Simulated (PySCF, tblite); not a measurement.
# MoO4 (-2): NMR shieldings, spin-spin couplings, relativistic core levels, part 2 of 2

tblite 0.8.0 and PySCF 2.14.0. Atoms count from 0. Earlier steps stand in the parts before.

## Step 9: Spin-spin couplings: PBE0/pcJ-1 Mo:dyall-v2z, non-relativistic

What the job is given:

```
{"job": {"kind": "hj", "xc": "PBE0", "basis": {"default": "pcJ-1", "Mo": "dyall-v2z"}, "rel": "nr", "atoms": [1]}, "charge": -2, "multiplicity": 1}
O     -0.159106    -1.074439     1.309362
Mo    -0.145197    -0.059209    -0.135904
O     -0.151414    -1.079289    -1.577778
O      1.309050     0.943298    -0.133593
O     -1.578013     0.973710    -0.141324
```

With the program's defaults for keys left out, this is: PBE0/pcJ-1 Mo:dyall-v2z indirect spin-spin coupling, non-relativistic, Gaussian nuclei, gas phase.

The program printed:

```text
non-relativistic SCF
coarse grid: 28896 points
cycle   1  E = -4275.7715718999  dE = -6.029e+01  |g| = 5.481e+00  |ddm| = 2.504e+00
cycle   2  E = -4259.3471567255  dE =  1.642e+01  |g| = 1.086e+01  |ddm| = 7.257e+00
cycle   3  E = -4277.3543065831  dE = -1.801e+01  |g| = 1.754e+00  |ddm| = 6.672e+00
cycle   4  E = -4276.9582597842  dE =  3.960e-01  |g| = 2.520e+00  |ddm| = 1.994e+00
cycle   5  E = -4277.7226727989  dE = -7.644e-01  |g| = 1.168e+00  |ddm| = 1.194e+00
cycle   6  E = -4277.9531123853  dE = -2.304e-01  |g| = 3.208e-01  |ddm| = 6.310e-01
cycle   7  E = -4277.9679997068  dE = -1.489e-02  |g| = 1.189e-01  |ddm| = 1.391e-01
cycle   8  E = -4277.9703865959  dE = -2.387e-03  |g| = 4.336e-02  |ddm| = 7.310e-02
cycle   9  E = -4277.9707470410  dE = -3.604e-04  |g| = 6.754e-03  |ddm| = 2.563e-02
cycle  10  E = -4277.9707532487  dE = -6.208e-06  |g| = 3.023e-03  |ddm| = 3.953e-03
final grid: 59240 points
cycle  11  E = -4277.9708276514  dE =  1.380e-05  |g| = 9.392e-03  |ddm| = 5.870e-03
cycle  12  E = -4277.9707002394  dE =  1.274e-04  |g| = 2.866e-02  |ddm| = 1.717e-02
cycle  13  E = -4277.9708432695  dE = -1.430e-04  |g| = 5.386e-04  |ddm| = 1.281e-02
cycle  14  E = -4277.9708432943  dE = -2.483e-08  |g| = 3.235e-04  |ddm| = 3.896e-04
cycle  15  E = -4277.9708433122  dE = -1.790e-08  |g| = 4.371e-05  |ddm| = 1.580e-04
cycle  16  E = -4277.9708433125  dE = -3.365e-10  |g| = 9.771e-06  |ddm| = 3.241e-05
converged SCF energy = -4277.9708433125
two-component SCF
cycle   1  E = -4277.9708433125  dE = -4.278e+03  |FDS-SDF| = 9.771e-06
cycle   2  E = -4277.9708433125  dE =  1.819e-11  |FDS-SDF| = 1.884e-05
converged, E = -4277.9708433125

Indirect spin-spin couplings
  i        j     bonds      J/Hz   K/1e19 T2/J   anisotropy/Hz
  1  95Mo   0  17O    1       34.82      326.49        97.7
  1  95Mo   2  17O    1       34.82      326.49        97.7
  1  95Mo   3  17O    1       34.82      326.48        97.7
  1  95Mo   4  17O    1       34.80      326.30        97.7
```

Run time: 44 s. Hardware: 1 thread of Intel Xeon 6975P-C, shared host; peak memory 0.8 GiB.

## Step 10: NMR shieldings: PBE0/pcJ-1 Mo:dyall-v2z, spin-free

What the job is given:

```
{"job": {"kind": "hnmr", "xc": "PBE0", "basis": {"default": "pcJ-1", "Mo": "dyall-v2z"}, "rel": "sf"}, "charge": -2, "multiplicity": 1}
O     -0.159106    -1.074439     1.309362
Mo    -0.145197    -0.059209    -0.135904
O     -0.151414    -1.079289    -1.577778
O      1.309050     0.943298    -0.133593
O     -1.578013     0.973710    -0.141324
```

With the program's defaults for keys left out, this is: PBE0/pcJ-1 Mo:dyall-v2z GIAO NMR shielding, spin-free X2C, Gaussian nuclei, gas phase.

The program printed:

```text
spin-free SCF
coarse grid: 28896 points
cycle   1  E = -4347.1438787734  dE =  1.248e+00  |g| = 3.220e+00  |ddm| = 2.228e+00
cycle   2  E = -4333.2526424569  dE =  1.389e+01  |g| = 9.898e+00  |ddm| = 6.794e+00
cycle   3  E = -4348.6700475384  dE = -1.542e+01  |g| = 1.595e+00  |ddm| = 5.098e+00
cycle   4  E = -4349.0657864924  dE = -3.957e-01  |g| = 4.642e-01  |ddm| = 9.056e-01
cycle   5  E = -4349.0878755192  dE = -2.209e-02  |g| = 1.744e-01  |ddm| = 2.279e-01
cycle   6  E = -4349.0910295231  dE = -3.154e-03  |g| = 9.313e-02  |ddm| = 8.443e-02
cycle   7  E = -4349.0926763675  dE = -1.647e-03  |g| = 8.506e-03  |ddm| = 4.918e-02
cycle   8  E = -4349.0926880612  dE = -1.169e-05  |g| = 2.384e-03  |ddm| = 4.985e-03
cycle   9  E = -4349.0926887721  dE = -7.109e-07  |g| = 1.323e-03  |ddm| = 1.624e-03
final grid: 59240 points
cycle  10  E = -4349.0928051671  dE =  1.182e-06  |g| = 4.320e-03  |ddm| = 2.643e-03
cycle  11  E = -4349.0927842561  dE =  2.091e-05  |g| = 1.113e-02  |ddm| = 7.459e-03
cycle  12  E = -4349.0928078806  dE = -2.362e-05  |g| = 5.968e-04  |ddm| = 5.852e-03
cycle  13  E = -4349.0928079471  dE = -6.652e-08  |g| = 9.748e-05  |ddm| = 3.149e-04
cycle  14  E = -4349.0928079482  dE = -1.118e-09  |g| = 4.242e-05  |ddm| = 6.417e-05
converged SCF energy = -4349.0928079482
check of the scalar solution
cycle   1  E = -4349.0928079482  dE = -4.349e+03  |FDS-SDF| = 4.242e-05
cycle   2  E = -4349.0928079471  dE =  1.085e-09  |FDS-SDF| = 9.449e-05
cycle   3  E = -4349.0928079485  dE = -1.364e-09  |FDS-SDF| = 3.133e-06
converged, E = -4349.0928079485

Field gradients (au) and densities at the nuclei (bohr^-3)
atom        Vxx        Vyy        Vzz        centre      nuclear mean
  0 O     -0.0567    -0.0604     0.1171        311.334        311.324
  1 Mo    -0.0102    -0.0105     0.0207      89385.921      87965.906
  2 O     -0.0565    -0.0604     0.1169        311.334        311.324
  3 O     -0.0569    -0.0605     0.1173        311.334        311.324
  4 O     -0.0564    -0.0605     0.1169        311.334        311.324
without picture change
  1 Mo                           0.0215                    173392.670

Core orbital energies (eV)
atom   shell        mean    spread
  1 Mo 1s       -19863.517   0.000
  1 Mo 2s        -2818.539   0.000
  1 Mo 3s         -481.981   0.000
  1 Mo 4s          -60.605   0.000
  1 Mo 2p        -2517.940   0.000
  1 Mo 3p         -382.643   0.000
  1 Mo 4p          -33.444   0.001
  1 Mo 3d         -220.784   0.002

Shielding tensors (ppm)
atom      isotropic    diamagn.    paramagn.     s11        s22        s33       span
  0 O      -277.86      415.40     -693.27    -388.25    -385.83     -59.50     328.75
  1 Mo     -786.82     4022.74    -4809.56    -788.57    -786.12    -785.76       2.81
  2 O      -277.86      415.33     -693.19    -388.31    -385.77     -59.49     328.82
  3 O      -277.87      415.43     -693.29    -388.21    -385.87     -59.53     328.68
  4 O      -277.85      415.35     -693.20    -388.46    -385.60     -59.48     328.97
```

Run time: 25 s. Hardware: 1 thread of Intel Xeon 6975P-C, shared host; peak memory 1.1 GiB.

## Step 11: Spin-spin couplings: PBE0/pcJ-1 Mo:dyall-v2z, spin-free

What the job is given:

```
{"job": {"kind": "hj", "xc": "PBE0", "basis": {"default": "pcJ-1", "Mo": "dyall-v2z"}, "rel": "sf", "atoms": [1]}, "charge": -2, "multiplicity": 1}
O     -0.159106    -1.074439     1.309362
Mo    -0.145197    -0.059209    -0.135904
O     -0.151414    -1.079289    -1.577778
O      1.309050     0.943298    -0.133593
O     -1.578013     0.973710    -0.141324
```

Method: PBE0/pcJ-1 Mo:dyall-v2z indirect spin-spin coupling, X2C without spin-orbit coupling, Gaussian nuclei, gas phase.

The program printed:

```text
spin-free SCF
coarse grid: 28896 points
cycle   1  E = -4347.1438787734  dE =  1.248e+00  |g| = 3.220e+00  |ddm| = 2.228e+00
cycle   2  E = -4333.2526424569  dE =  1.389e+01  |g| = 9.898e+00  |ddm| = 6.794e+00
cycle   3  E = -4348.6700475384  dE = -1.542e+01  |g| = 1.595e+00  |ddm| = 5.098e+00
cycle   4  E = -4349.0657864924  dE = -3.957e-01  |g| = 4.642e-01  |ddm| = 9.056e-01
cycle   5  E = -4349.0878755192  dE = -2.209e-02  |g| = 1.744e-01  |ddm| = 2.279e-01
cycle   6  E = -4349.0910295231  dE = -3.154e-03  |g| = 9.313e-02  |ddm| = 8.443e-02
cycle   7  E = -4349.0926763675  dE = -1.647e-03  |g| = 8.506e-03  |ddm| = 4.918e-02
cycle   8  E = -4349.0926880612  dE = -1.169e-05  |g| = 2.384e-03  |ddm| = 4.985e-03
cycle   9  E = -4349.0926887721  dE = -7.109e-07  |g| = 1.323e-03  |ddm| = 1.624e-03
final grid: 59240 points
cycle  10  E = -4349.0928051671  dE =  1.182e-06  |g| = 4.320e-03  |ddm| = 2.643e-03
cycle  11  E = -4349.0927842561  dE =  2.091e-05  |g| = 1.113e-02  |ddm| = 7.459e-03
cycle  12  E = -4349.0928078806  dE = -2.362e-05  |g| = 5.968e-04  |ddm| = 5.852e-03
cycle  13  E = -4349.0928079471  dE = -6.652e-08  |g| = 9.748e-05  |ddm| = 3.149e-04
cycle  14  E = -4349.0928079482  dE = -1.118e-09  |g| = 4.242e-05  |ddm| = 6.417e-05
converged SCF energy = -4349.0928079482
two-component SCF
cycle   1  E = -4349.0928079458  dE = -4.349e+03  |FDS-SDF| = 4.242e-05
cycle   2  E = -4349.0928079447  dE =  1.084e-09  |FDS-SDF| = 9.449e-05
cycle   3  E = -4349.0928079461  dE = -1.372e-09  |FDS-SDF| = 3.133e-06
converged, E = -4349.0928079461

Indirect spin-spin couplings
  i        j     bonds      J/Hz   K/1e19 T2/J   anisotropy/Hz
  1  95Mo   0  17O    1       38.29      359.05       106.9
  1  95Mo   2  17O    1       38.29      359.05       106.9
  1  95Mo   3  17O    1       38.29      359.03       106.9
  1  95Mo   4  17O    1       38.27      358.83       106.9
```

Run time: 50 s. Hardware: 1 thread of Intel Xeon 6975P-C, shared host; peak memory 0.85 GiB.

## Step 12: NMR shieldings: PBE0/pcJ-1 Mo:dyall-v2z (no two-electron spin-orbit screening), spin–orbit

What the job is given:

```
{"job": {"kind": "hnmr", "xc": "PBE0", "basis": {"default": "pcJ-1", "Mo": "dyall-v2z"}, "rel": "so", "snso": false}, "charge": -2, "multiplicity": 1}
O     -0.159106    -1.074439     1.309362
Mo    -0.145197    -0.059209    -0.135904
O     -0.151414    -1.079289    -1.577778
O      1.309050     0.943298    -0.133593
O     -1.578013     0.973710    -0.141324
```

With the program's defaults for keys left out, this is: PBE0/pcJ-1 Mo:dyall-v2z GIAO NMR shielding, X2C with spin-orbit coupling, one-electron part alone, Gaussian nuclei, gas phase.

The program printed:

```text
spin-free SCF
coarse grid: 28896 points
cycle   1  E = -4347.1438787734  dE =  1.248e+00  |g| = 3.220e+00  |ddm| = 2.228e+00
cycle   2  E = -4333.2526424569  dE =  1.389e+01  |g| = 9.898e+00  |ddm| = 6.794e+00
cycle   3  E = -4348.6700475384  dE = -1.542e+01  |g| = 1.595e+00  |ddm| = 5.098e+00
cycle   4  E = -4349.0657864924  dE = -3.957e-01  |g| = 4.642e-01  |ddm| = 9.056e-01
cycle   5  E = -4349.0878755192  dE = -2.209e-02  |g| = 1.744e-01  |ddm| = 2.279e-01
cycle   6  E = -4349.0910295231  dE = -3.154e-03  |g| = 9.313e-02  |ddm| = 8.443e-02
cycle   7  E = -4349.0926763675  dE = -1.647e-03  |g| = 8.506e-03  |ddm| = 4.918e-02
cycle   8  E = -4349.0926880612  dE = -1.169e-05  |g| = 2.384e-03  |ddm| = 4.985e-03
cycle   9  E = -4349.0926887721  dE = -7.109e-07  |g| = 1.323e-03  |ddm| = 1.624e-03
final grid: 59240 points
cycle  10  E = -4349.0928051671  dE =  1.182e-06  |g| = 4.320e-03  |ddm| = 2.643e-03
cycle  11  E = -4349.0927842561  dE =  2.091e-05  |g| = 1.113e-02  |ddm| = 7.459e-03
cycle  12  E = -4349.0928078806  dE = -2.362e-05  |g| = 5.968e-04  |ddm| = 5.852e-03
cycle  13  E = -4349.0928079471  dE = -6.652e-08  |g| = 9.748e-05  |ddm| = 3.149e-04
cycle  14  E = -4349.0928079482  dE = -1.118e-09  |g| = 4.242e-05  |ddm| = 6.417e-05
converged SCF energy = -4349.0928079482
two-component SCF
cycle   1  E = -4348.8532718019  dE = -4.349e+03  |FDS-SDF| = 5.074e+01
cycle   2  E = -4349.3838023607  dE = -5.305e-01  |FDS-SDF| = 1.886e-01
cycle   3  E = -4349.3840791145  dE = -2.768e-04  |FDS-SDF| = 7.215e-03
cycle   4  E = -4349.3840924306  dE = -1.332e-05  |FDS-SDF| = 5.613e-03
cycle   5  E = -4349.3840954717  dE = -3.041e-06  |FDS-SDF| = 3.529e-03
cycle   6  E = -4349.3840982254  dE = -2.754e-06  |FDS-SDF| = 1.278e-03
cycle   7  E = -4349.3840988826  dE = -6.572e-07  |FDS-SDF| = 2.163e-04
cycle   8  E = -4349.3840989084  dE = -2.578e-08  |FDS-SDF| = 9.769e-05
cycle   9  E = -4349.3840989112  dE = -2.815e-09  |FDS-SDF| = 1.789e-05
converged, E = -4349.3840989112

Field gradients (au) and densities at the nuclei (bohr^-3)
atom        Vxx        Vyy        Vzz        centre      nuclear mean
  0 O     -0.0573    -0.0610     0.1183        311.334        311.324
  1 Mo    -0.0102    -0.0105     0.0207      89406.541      87986.550
  2 O     -0.0572    -0.0610     0.1182        311.334        311.324
  3 O     -0.0575    -0.0611     0.1186        311.334        311.324
  4 O     -0.0570    -0.0612     0.1182        311.334        311.324
without picture change
  1 Mo                           0.0215                    173389.525

Core orbital energies (eV)
atom   shell        mean    spread
  1 Mo 1s       -19862.968   0.000
  1 Mo 2s        -2818.417   0.000
  1 Mo 3s         -481.948   0.000
  1 Mo 4s          -60.596   0.000
  1 Mo 2p1/2     -2593.381   0.000
  1 Mo 2p3/2     -2481.653   0.000
  1 Mo 3p1/2      -395.233   0.000
  1 Mo 3p3/2      -376.574   0.000
  1 Mo 4p1/2       -35.230   0.000
  1 Mo 4p3/2       -32.583   0.001
  1 Mo 3d3/2      -223.367   0.000
  1 Mo 3d5/2      -219.042   0.001

Shielding tensors (ppm)
atom      isotropic    diamagn.    paramagn.     s11        s22        s33       span
  0 O      -272.20      413.25     -685.45    -386.43    -384.01     -46.15     340.29
  1 Mo     -369.07     3772.86    -4141.93    -370.76    -368.42    -368.04       2.72
  2 O      -272.19      413.18     -685.38    -386.50    -383.95     -46.14     340.36
  3 O      -272.20      413.28     -685.47    -386.39    -384.03     -46.17     340.22
  4 O      -272.18      413.21     -685.38    -386.64    -383.77     -46.13     340.51
```

Wall time 70 s (1 thread of Intel Xeon 6975P-C, shared host); peak memory 1.2 GiB.

Key values:

```tsv
quantity	value
energy from spin-orbit coupling	-0.2913 Eh
```

## Step 13: Shieldings side by side

```tsv
run	Mo1	O3	O4	O0	O2	time
step 5, PBE0/pcJ-1 Mo:dyall-v2z, spin–orbit	-356.0	-274.2	-274.2	-274.2	-274.2	96 s
step 8, PBE0/pcJ-1 Mo:dyall-v2z, non-relativistic	-946.6	-315.7	-315.7	-315.7	-315.7	23 s
step 10, PBE0/pcJ-1 Mo:dyall-v2z, spin-free	-786.8	-277.9	-277.8	-277.9	-277.9	25 s
step 12, PBE0/pcJ-1 Mo:dyall-v2z (no two-electron spin-orbit screening), spin–orbit (one-electron part alone)	-369.1	-272.2	-272.2	-272.2	-272.2	70 s
```

## Step 14: Outcome

What follows sums up all 2 parts.

| quantity | value |
| --- | --- |
| strongest single infrared mode (GFN2-xTB) | 704 cm⁻¹, 212 km/mol |
| zero-point energy (GFN2-xTB) | 6.0 kcal/mol |
| point group | Td |
| rotational constants (main isotopes) | 3.80, 3.80, 3.79 GHz |
| energy from spin-orbit coupling (step 5, PBE0/pcJ-1 Mo:dyall-v2z, spin–orbit) | -0.2624 Eh |
| shieldings (step 5, PBE0/pcJ-1 Mo:dyall-v2z, spin–orbit) | O0 -274.2, Mo1 -356.0, O2 -274.2, O3 -274.2, O4 -274.2 ppm |
| energy from spin-orbit coupling (step 6, PBE0/pcJ-1 Mo:dyall-v2z, spin–orbit) | -0.2624 Eh |
| largest reduced coupling (step 6, PBE0/pcJ-1 Mo:dyall-v2z, spin–orbit) | Mo1–O2: J = 37.6 Hz, K = 353·10¹⁹ T²/J |
| Mo1 3d5/2 binding energy (step 7, PBE0/pcJ-1 Mo:dyall-v2z, spin–orbit) | 226.3 eV, 3d3/2 229.6 eV |
| energy from spin-orbit coupling (step 7, PBE0/pcJ-1 Mo:dyall-v2z, spin–orbit) | -0.2624 Eh |
| shieldings (step 8, PBE0/pcJ-1 Mo:dyall-v2z, non-relativistic) | O0 -315.7, Mo1 -946.6, O2 -315.7, O3 -315.7, O4 -315.7 ppm |
| largest reduced coupling (step 9, PBE0/pcJ-1 Mo:dyall-v2z, non-relativistic) | Mo1–O0: J = 34.8 Hz, K = 326·10¹⁹ T²/J |
| shieldings (step 10, PBE0/pcJ-1 Mo:dyall-v2z, spin-free) | O0 -277.9, Mo1 -786.8, O2 -277.9, O3 -277.9, O4 -277.8 ppm |
| largest reduced coupling (step 11, PBE0/pcJ-1 Mo:dyall-v2z, spin-free) | Mo1–O0: J = 38.3 Hz, K = 359·10¹⁹ T²/J |
| energy from spin-orbit coupling (step 12, PBE0/pcJ-1 Mo:dyall-v2z (no two-electron spin-orbit screening), spin–orbit (one-electron part alone)) | -0.2913 Eh |
| shieldings (step 12, PBE0/pcJ-1 Mo:dyall-v2z (no two-electron spin-orbit screening), spin–orbit (one-electron part alone)) | O0 -272.2, Mo1 -369.1, O2 -272.2, O3 -272.2, O4 -272.2 ppm |

**Reading.** No mode is imaginary among the 9: a minimum at this level. Unscaled tight-binding wavenumbers are off by several per cent, some by more. Its intensities can rank the bands wrongly. Over 7 steps the energy fell by 0.151 eV; of the close pairs, Mo1–O4 changed most, 1.714 to 1.766 Å (PBE0/def2-SVP). In steps 5, 6, 7, 8, 9, 10, 11, 12 the highest level lies above zero, so the outer electrons are held by the basis. Couplings to heavy atoms from non-relativistic runs lack large relativistic terms. Mo1 moves most between the runs, by 591 ppm; the labels say what changes from run to run.
